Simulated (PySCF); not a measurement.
# C₄H₄N₄V (+2): ligand-field states, part 3 of 3

PySCF 2.14.0. Atoms count from 0.

### Step 8. Ligand-field states: state-averaged CASSCF (angle to the S4 axis at 80°)

The job: settings as JSON, then the geometry in Å.

```
{"job": {"kind": "lf", "basis": {"metal": "x2c-TZVPall", "ligand": "x2c-SVPall"}, "nevpt": true, "reuse": true}, "charge": 2, "metal": "V", "open_shell": "d3"}
V      0.000000     0.000000     0.000000
N      1.455401     1.455401     0.362925
C      2.256220     2.256220     0.562620
H      3.008294     3.008294     0.750160
N     -1.455401    -1.455401     0.362925
C     -2.256220    -2.256220     0.562620
H     -3.008294    -3.008294     0.750160
N     -1.455401     1.455401    -0.362925
C     -2.256220     2.256220    -0.562620
H     -3.008294     3.008294    -0.750160
N      1.455401    -1.455401    -0.362925
C      2.256220    -2.256220    -0.562620
H      3.008294    -3.008294    -0.750160
```

Method: state-averaged CASSCF of the metal d shell, SC-NEVPT2 on the averaged canonical orbitals, state-interaction spin-orbit coupling.

The program printed:

```text
basis functions 180, electrons 77, active (3e, 5o)
start from the orbitals of the previous structure
stage 1: DIIS on the effective Fock matrix, level shift 0.30
cycle   1  E = -1312.0231232478  dE = -1.312e+03  max|g| = 2.142e+00
cycle   2  E = -1318.3437831695  dE = -6.321e+00  max|g| = 8.906e-01
cycle   3  E = -1318.9651902295  dE = -6.214e-01  max|g| = 2.865e-01
cycle   4  E = -1319.0488456667  dE = -8.366e-02  max|g| = 9.211e-02
cycle   5  E = -1319.0640478968  dE = -1.520e-02  max|g| = 3.453e-02
cycle   6  E = -1319.0667154819  dE = -2.668e-03  max|g| = 2.185e-02
cycle   7  E = -1319.0676624241  dE = -9.469e-04  max|g| = 1.145e-02
cycle   8  E = -1319.0678826685  dE = -2.202e-04  max|g| = 6.130e-03
cycle   9  E = -1319.0679465741  dE = -6.391e-05  max|g| = 3.285e-03
cycle  10  E = -1319.0679643739  dE = -1.780e-05  max|g| = 2.056e-03
cycle  11  E = -1319.0679694518  dE = -5.078e-06  max|g| = 1.459e-03
cycle  12  E = -1319.0679710940  dE = -1.642e-06  max|g| = 6.591e-04
cycle  13  E = -1319.0679716296  dE = -5.356e-07  max|g| = 5.225e-04
cycle  14  E = -1319.0679718400  dE = -2.104e-07  max|g| = 3.356e-04
cycle  15  E = -1319.0679719363  dE = -9.629e-08  max|g| = 2.086e-04
cycle  16  E = -1319.0679719709  dE = -3.459e-08  max|g| = 1.262e-04
cycle  17  E = -1319.0679719822  dE = -1.134e-08  max|g| = 6.906e-05
cycle  18  E = -1319.0679719850  dE = -2.768e-09  max|g| = 4.195e-05
cycle  19  E = -1319.0679719857  dE = -7.576e-10  max|g| = 2.378e-05
cycle  20  E = -1319.0679719860  dE = -2.235e-10  max|g| = 1.223e-05
cycle  21  E = -1319.0679719860  dE = -5.207e-11  max|g| = 6.057e-06
converged average energy = -1319.0679719860

 mult deg   label        CASSCF/cm-1   NEVPT2/cm-1
   4   1   4B2                 0.0           0.0
   4   2   4E               1218.3         792.2
   4   1   4A2              6282.6        5707.5
   2   1   2A1             14618.7       12850.1
   2   2   2E              14896.9       12996.0
   2   1   2B1             15231.4       13003.6
   2   1   2A1             15824.4       13231.2
   2   2   2E              15341.8       13328.2
   2   1   2B2             15233.9       13592.1
   2   1   2A2             15866.8       14266.8
   2   2   2E              18153.0       15954.3
   2   1   2B1             19005.8       16152.3
   4   2   4E              15235.7       17096.0
   4   1   4B1             15329.2       17478.5
   2   1   2A2             20109.2       18112.2
   2   2   2E              21168.4       18376.1
   2   1   2B2             22359.2       19437.5
   4   1   4A2             21110.6       20856.2
   4   2   4E              27664.9       26793.0
   2   2   2E              29039.4       27625.4
   2   1   2B1             29901.2       27982.2
   2   1   2A1             29177.0       28041.6
   2   1   2A2             30450.4       30062.9
   2   1   2B2             30983.2       30419.1
   2   2   2E              32310.9       32211.1
   2   1   2A2             33471.4       33230.3
   2   1   2B1             37067.1       33512.0
   2   2   2E              38055.2       35471.2
   2   1   2A1             39969.9       37201.4
   2   2   2E              40834.9       38049.7
   2   1   2A2             41929.0       39078.6
   2   1   2B2             42541.7       39522.4
   2   2   2E              44062.2       40913.4
   2   1   2A1             58110.0       54006.5
   2   1   2B2             63215.4       55605.7
   2   2   2E              63904.6       59510.2
   2   1   2B1             75004.9       69333.2

spin-orbit levels / cm-1
      0.00  x2  4B2 0.94 4E 0.05
     25.21  x2  4B2 0.98
    736.94  x2  4E 0.99
    827.04  x2  4E 0.96 4B2 0.04
    888.89  x2  4E 0.98
    944.04  x2  4E 1.00
   5749.05  x2  4A2 1.00
   5751.85  x2  4A2 1.00
  12856.03  x2  2A1 0.86 2E 0.09 2E 0.04
  13005.57  x2  2B1 0.82 2E 0.10 2E 0.08
  13020.08  x2  2E 0.89 2A1 0.10
  13029.29  x2  2E 0.87 2B1 0.06 2B2 0.06
  13218.60  x2  2A1 0.78 2E 0.19
  13343.32  x2  2E 0.87 2B1 0.10
  13499.48  x2  2E 0.77 2A1 0.20
  13673.90  x2  2B2 0.91 2E 0.06
  14319.48  x2  2A2 0.98
  15868.71  x2  2E 0.82 2B1 0.17
  16051.70  x2  2E 0.99
  16259.98  x2  2B1 0.82 2E 0.17
  17034.85  x2  4E 0.86 4B1 0.14
  17127.13  x2  4E 0.90 4B1 0.09
  17128.85  x2  4E 0.98
  17182.95  x2  4E 1.00
  17569.08  x2  4B1 0.91 4E 0.09
  17612.49  x2  4B1 0.85 4E 0.14
  18162.74  x2  2A2 1.00
  18370.58  x2  2E 1.00
  18475.56  x2  2E 0.99
  19501.56  x2  2B2 0.99
```

Wall time 23 s (1 thread of Arm Neoverse N1, shared host); peak memory 0.45 GiB.

Key values:

| quantity | value |
| --- | --- |
| spin-orbit constant ζ | 162 cm⁻¹ |

Powder susceptibility:

| T (K) | χT (cm³ K/mol) | μ(eff) |
| --- | --- | --- |
| 2 | 0.802 | 2.53 |
| 20 | 1.183 | 3.08 |
| 100 | 1.464 | 3.42 |
| 300 | 1.742 | 3.73 |

### Step 9. Ligand-field states: state-averaged CASSCF (angle to the S4 axis at 90°)

The job: settings as JSON, then the geometry in Å.

```
{"job": {"kind": "lf", "basis": {"metal": "x2c-TZVPall", "ligand": "x2c-SVPall"}, "nevpt": true, "reuse": true}, "charge": 2, "metal": "V", "open_shell": "d3"}
V      0.000000     0.000000     0.000000
N      1.477853     1.477853     0.000000
C      2.291026     2.291026     0.000000
H      3.054701     3.054701     0.000000
N     -1.477853    -1.477853     0.000000
C     -2.291026    -2.291026     0.000000
H     -3.054701    -3.054701     0.000000
N     -1.477853     1.477853     0.000000
C     -2.291026     2.291026     0.000000
H     -3.054701     3.054701     0.000000
N      1.477853    -1.477853     0.000000
C      2.291026    -2.291026     0.000000
H      3.054701    -3.054701     0.000000
```

Method: state-averaged CASSCF of the metal d shell, SC-NEVPT2 on the averaged canonical orbitals, state-interaction spin-orbit coupling.

The program printed:

```text
basis functions 180, electrons 77, active (3e, 5o)
start from the orbitals of the previous structure
stage 1: DIIS on the effective Fock matrix, level shift 0.30
cycle   1  E = -1309.8397155910  dE = -1.310e+03  max|g| = 2.188e+00
cycle   2  E = -1318.0381287657  dE = -8.198e+00  max|g| = 8.480e-01
cycle   3  E = -1318.9150305538  dE = -8.769e-01  max|g| = 3.056e-01
cycle   4  E = -1319.0342065850  dE = -1.192e-01  max|g| = 1.020e-01
cycle   5  E = -1319.0556195452  dE = -2.141e-02  max|g| = 4.611e-02
cycle   6  E = -1319.0611552495  dE = -5.536e-03  max|g| = 2.787e-02
cycle   7  E = -1319.0627099622  dE = -1.555e-03  max|g| = 1.578e-02
cycle   8  E = -1319.0631839013  dE = -4.739e-04  max|g| = 8.726e-03
cycle   9  E = -1319.0633342424  dE = -1.503e-04  max|g| = 4.419e-03
cycle  10  E = -1319.0633766419  dE = -4.240e-05  max|g| = 2.147e-03
cycle  11  E = -1319.0633883735  dE = -1.173e-05  max|g| = 1.214e-03
cycle  12  E = -1319.0633917722  dE = -3.399e-06  max|g| = 6.632e-04
cycle  13  E = -1319.0633930248  dE = -1.253e-06  max|g| = 4.805e-04
cycle  14  E = -1319.0633935362  dE = -5.114e-07  max|g| = 2.824e-04
cycle  15  E = -1319.0633937191  dE = -1.829e-07  max|g| = 1.598e-04
cycle  16  E = -1319.0633937788  dE = -5.962e-08  max|g| = 1.036e-04
cycle  17  E = -1319.0633938040  dE = -2.520e-08  max|g| = 5.197e-05
cycle  18  E = -1319.0633938112  dE = -7.257e-09  max|g| = 2.937e-05
cycle  19  E = -1319.0633938136  dE = -2.409e-09  max|g| = 1.245e-05
cycle  20  E = -1319.0633938143  dE = -6.742e-10  max|g| = 9.025e-06
converged average energy = -1319.0633938143

 mult deg   label        CASSCF/cm-1   NEVPT2/cm-1
   4   1   4B1g                0.0           0.0
   4   2   4Eg              2129.1        1648.3
   4   1   4A2g             6562.1        5857.1
   2   1   2A1g            14845.3       13046.6
   2   2   2Eg             15438.6       13675.1
   2   1   2B1g            15283.8       13684.0
   2   2   2Eg             16060.7       14024.8
   2   1   2A2g            15792.9       14234.0
   2   1   2B2g            16513.2       14365.2
   2   1   2A1g            17199.7       14661.4
   2   2   2Eg             18140.9       15902.3
   2   1   2B2g            19373.1       16355.9
   2   1   2A2g            20372.3       18334.0
   2   2   2Eg             22029.0       19133.4
   2   1   2B1g            22335.2       19479.7
   4   1   4B2g            17017.7       19828.0
   4   2   4Eg             17631.7       20182.8
   4   1   4A2g            24208.1       24746.0
   2   1   2B2g            30985.8       28994.0
   2   1   2A1g            30383.3       29456.3
   2   2   2Eg             30792.5       29497.3
   4   2   4Eg             30284.9       30039.6
   2   1   2A2g            32993.8       33223.2
   2   1   2B1g            33809.8       33974.3
   2   2   2Eg             34759.2       35334.3
   2   1   2B2g            38270.2       35392.6
   2   1   2A2g            36502.0       36936.8
   2   2   2Eg             40203.9       37568.4
   2   1   2A1g            42182.1       39035.3
   2   2   2Eg             43295.9       41535.2
   2   1   2B1g            44951.8       42492.3
   2   1   2A2g            44796.3       42624.8
   2   2   2Eg             46736.3       44156.7
   2   1   2B1g            66288.5       59208.6
   2   1   2A1g            62561.2       60325.9
   2   2   2Eg             68427.6       65344.5
   2   1   2B2g            81288.1       76708.2

spin-orbit levels / cm-1
      0.00  x2  4B1g 0.99
     10.78  x2  4B1g 0.99
   1562.00  x2  4Eg 1.00
   1643.20  x2  4Eg 0.99
   1713.44  x2  4Eg 0.99
   1777.93  x2  4Eg 1.00
   5875.69  x2  4A2g 1.00
   5879.39  x2  4A2g 1.00
  13053.56  x2  2A1g 0.98
  13564.04  x2  2Eg 0.51 2B1g 0.49
  13684.13  x2  2Eg 0.96
  13797.37  x2  2B1g 0.46 2Eg 0.44 2Eg 0.06
  13986.04  x2  2Eg 0.90 2B1g 0.04 2Eg 0.03
  14082.01  x2  2Eg 0.96 2A1g 0.03
  14253.23  x2  2A2g 0.96
  14419.98  x2  2B2g 0.94 2Eg 0.04
  14717.73  x2  2A1g 0.94 2Eg 0.03
  15860.68  x2  2Eg 0.94 2B2g 0.05
  15968.99  x2  2Eg 0.99
  16406.57  x2  2B2g 0.94 2Eg 0.05
  18362.05  x2  2A2g 1.00
  19100.69  x2  2Eg 1.00
  19207.87  x2  2Eg 0.96 2B1g 0.04
  19468.21  x2  2B1g 0.82 4B2g 0.09 4Eg 0.05
  19811.16  x2  4B2g 0.74 2B1g 0.13 4Eg 0.12
  19813.73  x2  4B2g 0.91 4Eg 0.09
  20181.67  x2  4Eg 0.99
  20246.66  x2  4Eg 1.00
  20264.19  x2  4Eg 0.91 4B2g 0.09
  20280.98  x2  4Eg 0.83 4B2g 0.16
```

It took 22 s on 1 thread of Arm Neoverse N1, shared host; peak memory 0.45 GiB.

In short:

| quantity | value |
| --- | --- |
| spin-orbit constant ζ | 164 cm⁻¹ |

Powder susceptibility:

| T (K) | χT (cm³ K/mol) | μ(eff) |
| --- | --- | --- |
| 2 | 1.082 | 2.94 |
| 20 | 1.567 | 3.54 |
| 100 | 1.672 | 3.66 |
| 300 | 1.807 | 3.80 |

### Step 10. Ligand field across the series

From the NEVPT2 states (cm⁻¹; the spread is that of the fitted one-electron ligand-field levels):

| step | setting | ground state | next state | orbital spread | Racah B | ζ | μ(eff), 300 K |
| --- | --- | --- | --- | --- | --- | --- | --- |
| 2 | as given | 4T1 | 4T2 at 5185 | 5660 | 682 | 157 | 3.71 |
| 3 | angle to the S4 axis at 45 | 4A2 | 4E at 4012 | 7567 | 684 | 158 | 3.84 |
| 4 | angle to the S4 axis at 50 | 4A2 | 4E at 2179 | 6698 | 683 | 157 | 3.82 |
| 5 | angle to the S4 axis at 60 | 4E | 4A2 at 2687 | 8033 | 684 | 158 | 3.76 |
| 6 | angle to the S4 axis at 65 | 4E | 4B2 at 2718 | 10408 | 694 | 158 | 3.75 |
| 7 | angle to the S4 axis at 72 | 4E | 4B2 at 899 | 13914 | 734 | 160 | 3.71 |
| 8 | angle to the S4 axis at 80 | 4B2 | 4E at 792 | 17953 | 772 | 162 | 3.73 |
| 9 | angle to the S4 axis at 90 | 4B1g | 4Eg at 1648 | 20470 | 793 | 164 | 3.80 |

### Step 11. What came out

The summary covers parts 1 to 3.

| quantity | value |
| --- | --- |
| spin-orbit constant ζ (step 2, state-averaged CASSCF) | 157 cm⁻¹ |
| ground multiplicity, μ(eff) at 300 K (step 2, 4 donors at 2.09 Å) | 4, 3.71 μB |
| ground multiplicity, μ(eff) at 300 K (step 3, 4 donors at 2.09 Å) | 4, 3.84 μB |
| ground multiplicity, μ(eff) at 300 K (step 4, 4 donors at 2.09 Å) | 4, 3.82 μB |
| ground multiplicity, μ(eff) at 300 K (step 5, 4 donors at 2.09 Å) | 4, 3.76 μB |
| ground multiplicity, μ(eff) at 300 K (step 6, 4 donors at 2.09 Å) | 4, 3.75 μB |
| ground multiplicity, μ(eff) at 300 K (step 7, 4 donors at 2.09 Å) | 4, 3.71 μB |
| ground multiplicity, μ(eff) at 300 K (step 8, 4 donors at 2.09 Å) | 4, 3.73 μB |
| ground multiplicity, μ(eff) at 300 K (step 9, 4 donors at 2.09 Å) | 4, 3.80 μB |

**Reading.** In step 2, χT goes from 0.38 at 2 K to 1.72 cm³ K/mol at 300 K, as higher levels fill or mix in. The spread of the ligand-field levels runs from 5660 cm⁻¹ (as given) to 20470 cm⁻¹ (angle to the S4 axis at 90); μ(eff) at 300 K: 3.71 to 3.84 μB.
